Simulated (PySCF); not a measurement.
# CH2ORa (Ra(H2CO)2+): the cost of one run

The runs use PySCF 2.14.0; BP86, Ra CRENBL with ECP78, O def2-SVP, C def2-SVP, H def2-SVP; scalar-relativistic core potentials, no spin–orbit coupling.

2 further runs of the same task are left out: 2 for a known fault of the program.

### Step 1. The system as given

5 atoms, charge 2, spin multiplicity 1.

Bond lengths: Ra1–O2 2.830 Å, O2–C3 1.220 Å, C3–H4 1.105 Å, C3–H5 1.105 Å. Angles: Ra1–O2–C3 180.0°, O2–C3–H4 121.7°, O2–C3–H5 121.7°, H4–C3–H5 116.6°.

Coordinates:

```csv
atom,x (Å),y (Å),z (Å)
Ra1,0.00000,0.00000,0.00000
O2,0.00000,0.00000,2.83000
C3,0.00000,0.00000,4.05000
H4,0.94000,0.00000,4.63000
H5,-0.94000,0.00000,4.63000
```

Formal oxidation states: Ra +2.

### Step 2. SCF at the start, singlet

run.py (the lines that set the calculation)

```python
mol = gto.M(atom='''
Ra     0.00000     0.00000     0.00000
O      0.00000     0.00000     2.83000
C      0.00000     0.00000     4.05000
H      0.94000     0.00000     4.63000
H     -0.94000     0.00000     4.63000''',
    basis={'Ra': 'CRENBL', 'O': 'def2-SVP', 'C': 'def2-SVP', 'H': 'def2-SVP'},
    ecp={'Ra': 'CRENBL'},
    charge=2, spin=0)
mf = dft.RKS(mol, xc='B88,P86')
mf.grids.atom_grid = (50, 194)
mf = mf.density_fit()  # fitting sets: Ra AutoAux, O def2-universal-JKFIT, C def2-universal-JKFIT, H def2-universal-JKFIT
mf.conv_tol = 1e-08; mf.max_cycle = 55
mf.kernel(dm0)  # dm0: free metal ions and neutral atoms
```

Run with:

```bash
$ OMP_NUM_THREADS=2 python run.py
```

Q: Estimate wall time and peak memory on 2 threads of Intel Xeon Platinum 8488C (Sapphire Rapids), shared host.

About 1.7 s, with a peak of 0.35 GiB.
